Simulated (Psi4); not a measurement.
# PBE0/cc-pVDZ run of Si3NH9 (trisilylamine)

What is the vertical ionisation energy of Si3NH9 (trisilylamine) at PBE0/cc-pVDZ? 

The calculation is run with Psi4 1.11.

4 further runs of the same task are left out: 4 set aside as unsound or not needed. Runs told in other sessions of the task aren't counted.

## Step 1: The structure to begin with

Si3NH9: 13 atoms, total charge 0, spin state singlet. SMILES: `[SiH3]N([SiH3])[SiH3]`. The coordinates come from a PBE0-D4/def2-TZVP relaxation.

Bond lengths: Si1–N2 1.735 Å, N2–Si3 1.735 Å, N2–Si4 1.735 Å, Si1–H5 1.488 Å, Si1–H6 1.487 Å, Si1–H7 1.487 Å, Si3–H8 1.487 Å, Si3–H9 1.487 Å, Si3–H10 1.488 Å, Si4–H11 1.487 Å, Si4–H12 1.488 Å, Si4–H13 1.487 Å. Some angles: Si1–N2–Si3 120.0°, Si1–N2–Si4 120.0°, Si3–N2–Si4 120.0°, N2–Si1–H5 107.2°, N2–Si1–H6 111.4°, N2–Si1–H7 111.4°, N2–Si3–H8 111.4°, N2–Si3–H9 111.4°, N2–Si3–H10 107.2°, N2–Si4–H11 111.4°.

## Step 2: The energy at PBE0/cc-pVDZ

The input, h9nsi3.dat:

```
memory 1600 mb

molecule geom {
  0 1
  Si    -0.98161824     2.72258512    -1.54173306
  N     -0.00130391    -0.00017008     0.00066140
  Si     1.48317045     0.21176271     2.91694345
  Si    -0.50189236    -2.93457460    -1.37471906
  H     -2.16961346     1.92614115    -3.96220766
  H     -2.85868320     4.14930945    -0.01358713
  H      1.18268510     4.42859207    -2.08888436
  H      0.03811578    -1.14834877     4.90593689
  H      4.07825574    -0.86139386     2.82865545
  H      1.63038011     2.94013039     3.57951923
  H     -3.23857484    -3.42707502    -1.77689058
  H      0.53972468    -4.86625264     0.38257505
  H      0.79933525    -3.14070592    -3.85630741
  units au
  symmetry c1
}

set basis cc-pVDZ
set reference rks
set puream true
set scf_type pk
set dft_radial_points 250
set dft_spherical_points 1202

result, w = energy("pbe0", return_wfn=True)
```

Command:

```sh
psi4 -i h9nsi3.dat -o h9nsi3.out -n 1
```

h9nsi3.out:

```text
Psi4 1.11 release

   => Loading Basis Set <=

    Name: CC-PVDZ
    Role: ORBITAL
    Keyword: BASIS

         ---------------------------------------------------------
                                   SCF
                              RKS Reference
                        1 Threads,   1525 MiB Core
         ---------------------------------------------------------

  ==> Geometry <==

    Molecular point group: c1
    Full point group: C1

    Geometry (in Bohr), charge = 0, multiplicity = 1:

       Center              X                  Y                   Z               Mass
    ------------   -----------------  -----------------  -----------------  -----------------
         SI          -0.981373976657     2.722662930114    -1.541936862136    27.976926534650
         N           -0.001059646657    -0.000092269886     0.000457597864    14.003074004430
         SI           1.483414713343     0.211840520114     2.916739647864    27.976926534650
         SI          -0.501648096657    -2.934496789886    -1.374922862136    27.976926534650
         H           -2.169369196657     1.926218960114    -3.962411462136     1.007825032230
         H           -2.858438936657     4.149387260114    -0.013790932136     1.007825032230
         H            1.182929363343     4.428669880114    -2.089088162136     1.007825032230
         H            0.038360043343    -1.148270959886     4.905733087864     1.007825032230
         H            4.078500003343    -0.861316049886     2.828451647864     1.007825032230
         H            1.630624373343     2.940208200114     3.579315427864     1.007825032230
         H           -3.238330576657    -3.426997209886    -1.777094382136     1.007825032230
         H            0.539968943343    -4.866174829886     0.382371247864     1.007825032230
         H            0.799579513343    -3.140628109886    -3.856511212136     1.007825032230

  Running in c1 symmetry.

  Rotational constants: A =      0.10378  B =      0.10377  C =      0.05485 [cm^-1]
  Rotational constants: A =   3111.11123  B =   3110.82941  C =   1644.24848 [MHz]
  Nuclear repulsion =  292.486262596805659

  Charge       = 0
  Multiplicity = 1
  Electrons    = 58
  Nalpha       = 29
  Nbeta        = 29

  ==> Algorithm <==

  SCF Algorithm Type is PK.
  DIIS enabled.
  MOM disabled.
  Fractional occupation disabled.
  Guess Type is SAD.
  Energy threshold   = 1.00e-06
  Density threshold  = 1.00e-06
  Integral threshold = 1.00e-12

  ==> Primary Basis <==

  Basis Set: CC-PVDZ
    Blend: CC-PVDZ
    Number of shells: 57
    Number of basis functions: 113
    Number of Cartesian functions: 117
    Spherical Harmonics?: true
    Max angular momentum: 2

  ==> DFT Potential <==

   => LibXC <=

    Version 7.1.2

   => Composite Functional: PBE0 <=

    PBE0 Hyb-GGA Exchange-Correlation Functional

    Deriv               =              1
    GGA                 =           TRUE
    Meta                =          FALSE

    Exchange Hybrid     =           TRUE
    MP2 Hybrid          =          FALSE

   => Exchange Functionals <=

    0.7500   Perdew, Burke & Ernzerhof

   => Exact (HF) Exchange <=

    0.2500               HF

   => Correlation Functionals <=

    1.0000   Perdew, Burke & Ernzerhof

   => LibXC Density Thresholds  <==

    XC_HYB_GGA_XC_PBEH:  1.00E-15

   => Molecular Quadrature <=

    Radial Scheme          =       TREUTLER
    Pruning Scheme         =           NONE
    Nuclear Scheme         =       TREUTLER

    Blocking Scheme        =         OCTREE
    BS radius alpha        =              1
    Pruning alpha          =              1
    Radial Points          =            250
    Spherical Points       =           1202
    Total Points           =        3629176
    Total Blocks           =          23020
    Max Points             =            256
    Max Functions          =            113
    Weights Tolerance      =       1.00E-15

  ==> Integral Setup <==

  Using in-core PK algorithm.
   Calculation information:
      Number of atoms:                  13
      Number of AO shells:              57
      Number of primitives:            217
      Number of atomic orbitals:       117
      Number of basis functions:       113

      Integral cutoff                 1.00e-12
      Number of threads:                 1

  Performing in-core PK
  Using 41492922 doubles for integral storage.
  We computed 1300941 shell quartets total.
  Whereas there are 1367031 unique shell quartets.

  ==> DiskJK: Disk-Based J/K Matrices <==

    J tasked:                  Yes
    K tasked:                  Yes
    wK tasked:                  No
    Memory [MiB]:             1029
    Schwarz Cutoff:          1E-12

  Cached 1.1% of DFT collocation blocks in 0.114 [GiB].

  Minimum eigenvalue in the overlap matrix is 9.5753790116E-03.
  Reciprocal condition number of the overlap matrix is 1.9151388202E-03.
    Using symmetric orthogonalization.

  ==> Pre-Iterations <==

  SCF Guess: Superposition of Atomic Densities via on-the-fly atomic UHF (no occupation information).

   -------------------------
    Irrep   Nso     Nmo
   -------------------------
     A        113     113
   -------------------------
    Total     113     113
   -------------------------

  ==> Iterations <==

                        Total Energy        Delta E     RMS |[F,P]|

   @RKS iter SAD:  -927.78572513465247   -9.27786e+02   0.00000e+00
   @RKS iter   1:  -927.98806750358744   -2.02342e-01   6.24175e-03 ADIIS/DIIS
   @RKS iter   2:  -927.51450367295149    4.73564e-01   1.02294e-02 ADIIS/DIIS
   @RKS iter   3:  -928.22020386411066   -7.05700e-01   5.56716e-04 ADIIS/DIIS
   @RKS iter   4:  -928.22241923999206   -2.21538e-03   1.21963e-04 ADIIS/DIIS
   @RKS iter   5:  -928.22255275154453   -1.33512e-04   1.95199e-05 DIIS
   @RKS iter   6:  -928.22255649014051   -3.73860e-06   2.67346e-06 DIIS
   @RKS iter   7:  -928.22255657235121   -8.22107e-08   2.42817e-07 DIIS
  Energy and wave function converged.

  ==> Post-Iterations <==

   Electrons on quadrature grid:
      Ntotal   =   57.9999997628 ; deviation = -2.372e-07

    Orbital Energies [Eh]
    ---------------------

    Doubly Occupied:

       1A    -66.283522     2A    -66.283518     3A    -66.283511
       4A    -14.379436     5A     -5.352877     6A     -5.352872
       7A     -5.352859     8A     -3.687726     9A     -3.687712
      10A     -3.687707    11A     -3.686248    12A     -3.686243
      13A     -3.686232    14A     -3.685729    15A     -3.685724
      16A     -3.685720    17A     -0.872113    18A     -0.579413
      19A     -0.579406    20A     -0.514209    21A     -0.419291
      22A     -0.419283    23A     -0.407558    24A     -0.357018
      25A     -0.356993    26A     -0.352178    27A     -0.352168
      28A     -0.343756    29A     -0.274597

    Virtual:

      30A     -0.001282    31A      0.058099    32A      0.058482
      33A      0.058513    34A      0.059727    35A      0.059755
      36A      0.076022    37A      0.076029    38A      0.083523
      39A      0.118881    40A      0.129146    41A      0.129173
      42A      0.255408    43A      0.255721    44A      0.255748
      45A      0.283600    46A      0.283614    47A      0.300236
      48A      0.300569    49A      0.300585    50A      0.330542
      51A      0.370944    52A      0.370953    53A      0.380963
      54A      0.380985    55A      0.393947    56A      0.405062
      57A      0.438873    58A      0.469516    59A      0.469533
      60A      0.489501    61A      0.489516    62A      0.533081
      63A      0.546517    64A      0.586819    65A      0.586847
      66A      0.587028    67A      0.646947    68A      0.646957
      69A      0.822914    70A      0.850153    71A      0.850179
      72A      0.863928    73A      0.885403    74A      0.885459
      75A      0.938217    76A      0.938265    77A      0.953420
      78A      1.004118    79A      1.178394    80A      1.178429
      81A      1.239344    82A      1.240490    83A      1.240510
      84A      1.313433    85A      1.342721    86A      1.342750
      87A      1.392274    88A      1.490834    89A      1.490912
      90A      1.497361    91A      1.584051    92A      1.584137
      93A      1.599839    94A      1.599895    95A      1.625282
      96A      1.687586    97A      1.688006    98A      1.746575
      99A      1.746663   100A      1.879880   101A      1.892448
     102A      1.892472   103A      1.938502   104A      1.938578
     105A      1.990880   106A      2.032359   107A      2.032395
     108A      2.039670   109A      2.066594   110A      2.066631
     111A      2.308042   112A      2.308071   113A      2.365886

    Final Occupation by Irrep:
              A
    DOCC [    29 ]
    NA   [    29 ]
    NB   [    29 ]

  @RKS Final Energy:  -928.22255657235121

   => Energetics <=

    Nuclear Repulsion Energy =            292.4862625968056591
    One-Electron Energy =               -1865.8885692766637021
    Two-Electron Energy =                 700.1071930928610527
    DFT Exchange-Correlation Energy =     -54.9274429853541335
    Empirical Dispersion Energy =           0.0000000000000000
    VV10 Nonlocal Energy =                  0.0000000000000000
    Total Energy =                       -928.2225565723512091

Computation Completed

Properties will be evaluated at   0.000000,   0.000000,   0.000000 [a0]

Properties computed using the SCF density matrix

 Multipole Moments:

 ------------------------------------------------------------------------------------
     Multipole            Electronic (a.u.)      Nuclear  (a.u.)        Total (a.u.)
 ------------------------------------------------------------------------------------

 L = 1.  Multiply by 2.5417464519 to convert [e a0] to [Debye]
 Dipole X            :         -0.0016696            0.0019030            0.0002334
 Dipole Y            :         -0.0006542            0.0005445           -0.0001097
 Dipole Z            :          0.0017459           -0.0015026            0.0002433
 Magnitude           :                                                    0.0003545

 ------------------------------------------------------------------------------------

	total time  =        217 seconds =       3.62 minutes

    Psi4 run time: 0:03:36.75
```

Run time: 3.6 min. Hardware: 1 thread of Intel Xeon at 2.60GHz (Ice Lake), shared host; peak memory 1.1 GiB.

(Continued in part 2 of 2.)
